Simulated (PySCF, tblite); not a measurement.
**C₄H₁₂FGe₂N: geometry, infrared bands and NMR shifts**

What infrared bands and NMR shifts should C₄H₁₂FGe₂N (`[NH2][Ge@@H]([CH]1CC1)[C@H](F)[GeH3]`) show?

Computed with tblite 0.8.0 and PySCF 2.14.0, with density-fitted response routines of our own, on a single molecule in the gas phase. Atoms are numbered from 0 throughout.

## 1. The molecule as given

20 atoms, charge 0, multiplicity 1; geometry from: force field or distance geometry start.

Bonds of the start (Å): N0–Ge1 1.86, Ge1–C2 1.94, C2–C3 1.50, C3–C4 1.50, Ge1–C5 1.91, C5–F6 1.39, C5–Ge7 1.93, C4–C2 1.51, N0–H8 1.05, N0–H9 1.07, Ge1–H10 1.56, C2–H11 1.11, C3–H12 1.10, C3–H13 1.12, C4–H14 1.10, C4–H15 1.10, C5–H16 1.12, Ge7–H17 1.54, Ge7–H18 1.56, Ge7–H19 1.56.

## 2. Geometry optimisation with GFN2-xTB

What the job is given:

```
{"job": {"kind": "relax", "xc": "GFN2-xTB", "basis": "xTB"}, "charge": 0, "multiplicity": 1}
N      0.076400    -1.711900     1.202400
Ge    -0.033700    -0.927600    -0.478100
C     -1.723200     0.012000    -0.629400
C     -2.421300     0.481800     0.614900
C     -1.697900     1.469700    -0.253800
C      1.452500     0.168900    -0.953300
F      2.061400    -0.373500    -2.082000
Ge     2.803800     0.433600     0.395700
H      0.726500    -2.536700     1.135300
H     -0.877800    -2.140300     1.405600
H     -0.115600    -2.103200    -1.501500
H     -2.411100    -0.345900    -1.423000
H     -3.520200     0.566100     0.679500
H     -1.915600     0.187300     1.572100
H     -0.768900     1.859200     0.198200
H     -2.384800     2.154700    -0.777100
H      1.076200     1.183300    -1.240600
H      2.485400    -0.202500     1.757000
H      3.035700     1.968700     0.537200
H      4.147000    -0.132900    -0.162000
```

Started as:

```
> OMP_NUM_THREADS=1 python probes_run.py task.json out
```

One launch serves the whole session: the jobs run in the order shown.

Output:

```text
step      E/eV     max force
  0    -710.53888    2.301
  1    -710.81550    1.211
  2    -710.92702    0.674
  3    -710.96287    0.410
  4    -710.99331    0.387
  5    -711.01786    0.369
  6    -711.04093    0.343
  7    -711.05417    0.259
  8    -711.06328    0.231
  9    -711.07144    0.174
 10    -711.07745    0.141
 11    -711.08048    0.106
 12    -711.08268    0.149
 13    -711.08517    0.169
 14    -711.08790    0.136
 15    -711.09014    0.101
 16    -711.09151    0.072
 17    -711.09249    0.079
 18    -711.09361    0.097
 19    -711.09502    0.132
 20    -711.09661    0.132
 21    -711.09818    0.099
 22    -711.09974    0.104
 23    -711.10143    0.123
 24    -711.10318    0.130
 25    -711.10476    0.094
 26    -711.10613    0.086
 27    -711.10752    0.099
 28    -711.10924    0.158
 29    -711.11120    0.159
 30    -711.11281    0.092
 31    -711.11392    0.086
 32    -711.11478    0.073
 33    -711.11575    0.114
 34    -711.11706    0.121
 35    -711.11845    0.101
 36    -711.11969    0.092
 37    -711.12078    0.102
 38    -711.12178    0.098
 39    -711.12253    0.073
 40    -711.12297    0.065
 41    -711.12330    0.052
 42    -711.12373    0.060
 43    -711.12425    0.074
 44    -711.12477    0.062
 45    -711.12518    0.045
 46    -711.12556    0.045
 47    -711.12602    0.061
 48    -711.12662    0.070
 49    -711.12725    0.060
 50    -711.12782    0.064
 51    -711.12841    0.064
 52    -711.12918    0.065
 53    -711.13020    0.087
 54    -711.13129    0.075
 55    -711.13220    0.067
 56    -711.13301    0.072
 57    -711.13386    0.090
 58    -711.13513    0.104
 59    -711.13700    0.097
 60    -711.13888    0.113
 61    -711.14079    0.108
 62    -711.14310    0.140
 63    -711.14562    0.155
 64    -711.14943    0.165
 65    -711.15430    0.167
 66    -711.15915    0.168
 67    -711.16358    0.209
 68    -711.16660    0.155
 69    -711.17026    0.143
 70    -711.17302    0.118
 71    -711.17615    0.129
 72    -711.18071    0.196
 73    -711.18774    0.213
 74    -711.19379    0.181
 75    -711.19461    0.273
 76    -711.20022    0.115
 77    -711.20236    0.110
 78    -711.20660    0.121
 79    -711.20940    0.131
 80    -711.21294    0.154
 81    -711.21559    0.104
 82    -711.21780    0.096
 83    -711.21965    0.085
 84    -711.22145    0.083
 85    -711.22272    0.102
 86    -711.22363    0.064
 87    -711.22431    0.052
 88    -711.22503    0.051
 89    -711.22594    0.059
 90    -711.22718    0.095
 91    -711.22823    0.082
 92    -711.22900    0.062
 93    -711.22964    0.068
 94    -711.23025    0.074
 95    -711.23081    0.064
 96    -711.23128    0.049
 97    -711.23170    0.046
 98    -711.23212    0.054
 99    -711.23258    0.068
100    -711.23307    0.072
101    -711.23351    0.048
102    -711.23385    0.038
103    -711.23408    0.033
104    -711.23430    0.036
105    -711.23457    0.045
106    -711.23489    0.037
107    -711.23518    0.037
108    -711.23537    0.029
109    -711.23551    0.028
110    -711.23565    0.031
111    -711.23586    0.035
112    -711.23608    0.039
113    -711.23625    0.028
114    -711.23635    0.017
115    -711.23641    0.017
116    -711.23647    0.014
117    -711.23653    0.018
118    -711.23659    0.016
119    -711.23663    0.012
120    -711.23666    0.012
121    -711.23669    0.014
122    -711.23672    0.014
123    -711.23676    0.017
124    -711.23681    0.017
125    -711.23685    0.020
126    -711.23689    0.017
127    -711.23693    0.015
128    -711.23698    0.021
129    -711.23704    0.023
130    -711.23709    0.021
131    -711.23716    0.020
132    -711.23724    0.020
133    -711.23732    0.022
134    -711.23740    0.017
135    -711.23745    0.013
136    -711.23750    0.015
137    -711.23755    0.019
138    -711.23761    0.018
139    -711.23769    0.022
140    -711.23776    0.017
141    -711.23781    0.014
142    -711.23785    0.013
143    -711.23787    0.011
144    -711.23789    0.011
145    -711.23790    0.008
```

Along the way: (not every step is listed)

```tsv
step	energy from step 0 (eV)	largest force (eV/Å)
0	0.0000	2.3008
1	-0.2766	1.2110
2	-0.3881	0.6738
3	-0.4240	0.4099
4	-0.4544	0.3867
5	-0.4790	0.3691
6	-0.5021	0.3428
7	-0.5153	0.2586
8	-0.5244	0.2312
21	-0.5593	0.0990
34	-0.5782	0.1209
47	-0.5871	0.0611
60	-0.6000	0.1134
73	-0.6489	0.2130
86	-0.6848	0.0638
99	-0.6937	0.0680
112	-0.6972	0.0393
125	-0.6980	0.0195
138	-0.6987	0.0181
140	-0.6989	0.0173
141	-0.6989	0.0136
142	-0.6990	0.0132
143	-0.6990	0.0110
144	-0.6990	0.0109
145	-0.6990	0.0079
```

Close pairs (by a distance rule), those that changed most:

```tsv
bond	before (Å)	after (Å)	change (Å)
Ge1–C5	1.907	1.998	+0.091
Ge7–H19	1.561	1.495	-0.066
Ge7–H18	1.559	1.497	-0.062
N0–H9	1.066	1.011	-0.055
C5–Ge7	1.928	1.977	+0.049
Ge7–H17	1.536	1.491	-0.044
C3–H13	1.122	1.080	-0.042
N0–H8	1.052	1.012	-0.041
```

The end geometry stands in the next job.

## 3. Vibrational analysis with GFN2-xTB

What the job is given:

```
{"job": {"kind": "ir", "xc": "GFN2-xTB", "basis": "xTB"}, "charge": 0, "multiplicity": 1}
N      0.012052    -1.913071     0.839818
Ge    -0.205068    -1.067525    -0.756710
C     -1.665989     0.231574    -0.572853
C     -2.297440     0.469494     0.768021
C     -1.436525     1.520542     0.160872
C      1.600634    -0.280148    -1.092076
F      2.444457    -1.393692    -1.241804
Ge     2.394714     0.836082     0.333519
H      0.857931    -2.463070     0.913206
H     -0.760792    -2.480171     1.160576
H     -0.477588    -2.022013    -1.925920
H     -2.331546     0.288936    -1.425554
H     -3.364124     0.633750     0.810721
H     -1.901196    -0.073616     1.613108
H     -0.461922     1.686338     0.603755
H     -1.901276     2.418820    -0.219081
H      1.633604     0.238638    -2.053078
H      1.981699     0.372888     1.689773
H      1.990303     2.267613     0.165475
H      3.882925     0.739308     0.225195
```

Output:

```text
mode    cm-1     km/mol
  1      -8.3      0.14
  2      39.5      1.09
  3      75.7      0.74
  4      95.2      0.49
  5     139.8      0.56
  6     147.4      0.93
  7     150.5      0.91
  8     212.0      5.96
  9     234.3     25.96
 10     249.5      1.45
 11     276.8     13.78
 12     297.4     23.30
 13     421.2     14.14
 14     505.7     41.74
 15     516.1     36.14
 16     544.2     62.93
 17     581.6    160.71
 18     638.3    288.93
 19     650.2     61.67
 20     676.1    145.49
 21     705.7     29.69
 22     754.1    375.78
 23     780.3     86.19
 24     809.8      3.26
 25     835.6     12.31
 26     843.3    121.98
 27     855.3     93.72
 28     947.3     47.68
 29     959.0      0.15
 30     988.8     17.09
 31    1014.2     13.78
 32    1037.7     28.32
 33    1064.8      0.44
 34    1073.7      0.58
 35    1104.6      1.24
 36    1157.2      0.34
 37    1225.8      3.36
 38    1231.4     12.04
 39    1326.8      2.06
 40    1431.1      0.06
 41    1477.3      0.27
 42    1488.4     41.60
 43    1762.4    598.35
 44    1979.7    158.71
 45    2066.7    466.27
 46    2087.6    408.51
 47    2915.7     38.36
 48    3023.3     26.81
 49    3035.7     38.92
 50    3076.0     17.40
 51    3076.5     25.14
 52    3094.0     65.52
 53    3409.6      1.12
 54    3437.4      2.03
```

The strongest bands and the atoms that carry them (share of the mass-weighted mode):

```tsv
cm⁻¹	km/mol	atoms
582	160.7	C5 24 %, N0 16 %, H17 13 %, H10 11 %
638	288.9	H10 52 %, C5 17 %
676	145.5	H9 23 %, N0 22 %, H8 22 %, H10 20 %
754	375.8	H19 29 %, H18 28 %, H17 25 %
1762	598.4	H10 99 %
1980	158.7	H18 49 %, H19 32 %, H17 18 %
2067	466.3	H19 54 %, H18 43 %
2088	408.5	H17 80 %, H19 13 %
```

## 4. NMR shieldings: PBE0/pcSseg-1

The job, as its differences from that of step 3:

```diff
@@ -1,2 +1,2 @@
-{"job": {"kind": "ir", "xc": "GFN2-xTB", "basis": "xTB"}, "charge": 0, "multiplicity": 1}
+{"job": {"kind": "nmr", "xc": "PBE0", "basis": "pcSseg-1"}, "charge": 0, "multiplicity": 1}
 N      0.012052    -1.913071     0.839818
```

Level: GIAO PBE0/pcSseg-1 NMR shielding, non-relativistic, gas phase.

Output:

```text
coarse grid: 75640 points
cycle   1  E = -4466.7053002634  dE = -5.345e-01  |g| = 1.321e+00  |ddm| = 4.147e+00
cycle   2  E = -4466.5939141251  dE =  1.114e-01  |g| = 1.479e+00  |ddm| = 1.439e+00
cycle   3  E = -4466.8484319643  dE = -2.545e-01  |g| = 2.029e-01  |ddm| = 9.865e-01
cycle   4  E = -4466.8550351509  dE = -6.603e-03  |g| = 8.135e-02  |ddm| = 1.690e-01
cycle   5  E = -4466.8559800129  dE = -9.449e-04  |g| = 9.794e-03  |ddm| = 5.220e-02
cycle   6  E = -4466.8559998267  dE = -1.981e-05  |g| = 3.306e-03  |ddm| = 1.134e-02
cycle   7  E = -4466.8560021887  dE = -2.362e-06  |g| = 8.294e-04  |ddm| = 3.125e-03
final grid: 157968 points
cycle   8  E = -4466.8559928562  dE = -5.331e-08  |g| = 1.058e-03  |ddm| = 2.991e-03
cycle   9  E = -4466.8559926544  dE =  2.017e-07  |g| = 1.512e-03  |ddm| = 1.867e-03
cycle  10  E = -4466.8559930544  dE = -3.999e-07  |g| = 1.231e-04  |ddm| = 1.034e-03
cycle  11  E = -4466.8559930564  dE = -2.070e-09  |g| = 1.863e-05  |ddm| = 8.416e-05
cycle  12  E = -4466.8559930565  dE = -4.820e-11  |g| = 4.048e-06  |ddm| = 1.479e-05
converged SCF energy = -4466.8559930565

GIAO shielding tensors (ppm)
atom      isotropic    diamagn.    paramagn.     s11        s22        s33       span
  0 N      268.209     317.790     -49.582    232.824    258.471    313.331     80.507
  1 Ge    1343.537    2753.371   -1409.834   1276.086   1351.358   1403.166    127.080
  2 C      188.762     255.617     -66.855    157.760    175.698    232.829     75.069
  3 C      185.951     254.398     -68.447    158.188    178.679    220.985     62.797
  4 C      182.797     250.970     -68.173    154.834    174.733    218.823     63.989
  5 C       97.917     252.673    -154.756     42.443     72.761    178.545    136.102
  6 F      461.582     476.143     -14.561    404.204    474.307    506.235    102.030
  7 Ge    1571.304    2755.815   -1184.511   1482.528   1552.638   1678.747    196.219
  8 H       31.686      31.416       0.270     22.235     28.662     44.162     21.927
  9 H       32.145      31.018       1.126     23.227     27.910     45.298     22.071
 10 H       25.998      28.554      -2.556     19.629     20.090     38.274     18.645
 11 H       31.818      32.335      -0.516     23.627     27.698     44.131     20.505
 12 H       31.190      30.347       0.844     24.699     25.975     42.897     18.198
 13 H       30.968      32.490      -1.522     23.687     30.336     38.880     15.193
 14 H       31.426      32.826      -1.400     23.127     29.643     41.507     18.381
 15 H       31.042      30.524       0.518     24.585     26.312     42.230     17.645
 16 H       26.104      31.691      -5.586     24.485     25.988     27.841      3.356
 17 H       27.727      29.474      -1.747     20.246     25.720     37.214     16.967
 18 H       27.983      29.425      -1.441     20.922     24.015     39.012     18.089
 19 H       27.940      28.585      -0.645     21.043     22.258     40.520     19.478
```

It took 75 s on 1 thread of Arm Neoverse V1, shared host; peak memory 1.2 GiB.

Shifts follow as δ = σ(reference) − σ, with reference shieldings (ppm) from runs at the same level and on the same kind of geometry: ¹H TMS 31.72, ¹³C TMS 186.9, ¹⁹F CFCl3 170.9, ¹⁵N NH3 267.7, ⁷³Ge GeMe4 1331. The references are single molecules in the gas phase, so shifts against H2O, NH3, PH3, H3PO4 or CFCl3 are not on the usual liquid scales and can be off by tens of ppm. Atoms listed in one row are averaged.

```tsv
atoms	environment	σ (ppm)	δ (ppm)
C5	sp3 CH bonded to F and 2 Ge	97.9	89.0
C4	three-membered-ring carbon	182.8	4.1
C3	three-membered-ring carbon	186.0	1.0
C2	three-membered-ring carbon	188.8	-1.8
H10	hydrogen on a germanium bonded to 2 C, N	26.00	5.72
H16	hydrogen on an sp3 CH bonded to F and 2 Ge	26.10	5.61
H17, H18, H19	hydrogen on a germanium bonded to C	27.88	3.83
H13	hydrogen on a three-membered-ring carbon	30.97	0.75
H15	hydrogen on a three-membered-ring carbon	31.04	0.67
H12	hydrogen on a three-membered-ring carbon	31.19	0.53
H14	hydrogen on a three-membered-ring carbon	31.43	0.29
H11	hydrogen on a three-membered-ring carbon	31.82	-0.10
H8, H9	hydrogen on a nitrogen bonded to Ge	31.92	-0.20
N0	nitrogen bonded to Ge, 2 H	268.2	-0.5
Ge1	germanium bonded to 2 C, N, H	1344	-13
Ge7	germanium bonded to C, 3 H	1571	-240
F6	fluorine on an sp3 carbon	461.6	-290.6
```

Charges from the same density, by scheme (e):

```tsv
atoms	Mulliken	IAO	Hirshfeld	ESP fit
N0	-0.69	-0.81	-0.32	-0.93
Ge1	0.94	0.89	0.40	0.45
C2	-0.59	-0.40	-0.13	-0.19
C3	-0.18	-0.28	-0.09	-0.17
C4	-0.21	-0.28	-0.09	-0.37
C5	-0.34	-0.30	-0.10	-0.08
F6	-0.34	-0.33	-0.13	-0.20
Ge7	0.22	0.47	0.29	0.28
```

Mayer bond orders: N0–Ge1 0.91, Ge1–C2 0.85, C2–C3 0.93, C3–C4 0.98, Ge1–C5 0.84, C5–F6 0.77, C5–Ge7 0.85, C4–C2 0.93.

Ring of atoms C2, C3, C4: NICS(0) -45.2, NICS(1) -8.7, NICS(1)zz -24.7 ppm (means of both faces).

In rings of three or four atoms NICS is ruled by the nearby σ bonds, so it says little on aromaticity.

## 5. Results

| quantity | value |
| --- | --- |
| strongest single infrared mode (GFN2-xTB) | 1762 cm⁻¹, 598 km/mol |
| zero-point energy (GFN2-xTB) | 89.4 kcal/mol |
| ¹³C shifts against TMS (PBE0/pcSseg-1) | 89.0, 4.1, 1.0, -1.8 ppm |
| ¹H shifts against TMS (PBE0/pcSseg-1, means over atoms taken as alike) | 5.72, 5.61, 3.83, 0.75, 0.67, 0.53, 0.29, -0.10, -0.20 ppm |
| ¹⁵N shifts against NH3 (PBE0/pcSseg-1) | -0.5 ppm |
| ⁷³Ge shifts against GeMe4 (PBE0/pcSseg-1) | -13, -240 ppm |
| ¹⁹F shifts against CFCl3 (PBE0/pcSseg-1) | -290.6 ppm |

In words: The optimisation took 145 steps and gained 0.699 eV; among the close pairs (by a distance rule), Ge1–C5 changed most, from 1.907 to 1.998 Å. The lowest mode is slightly imaginary (8i cm⁻¹), a soft motion within the noise of the Hessian, so the minimum is not strictly shown. The strongest single mode, at 1762 cm⁻¹, moves mainly H10. GFN2-xTB is a fitted tight-binding method: band positions and strengths are rough. Its intensities can rank the bands wrongly. The most deshielded carbon is C5 (sp3 CH bonded to F and 2 Ge), at 89.0 ppm: deshielded by the electronegative neighbour. At PBE0/pcSseg-1: Shielding is most anisotropic at Ge7 (span 196 ppm, paramagnetic term -1185 ppm). Spin-orbit coupling is left out, which matters for shieldings and couplings at and beside the heavy atoms.
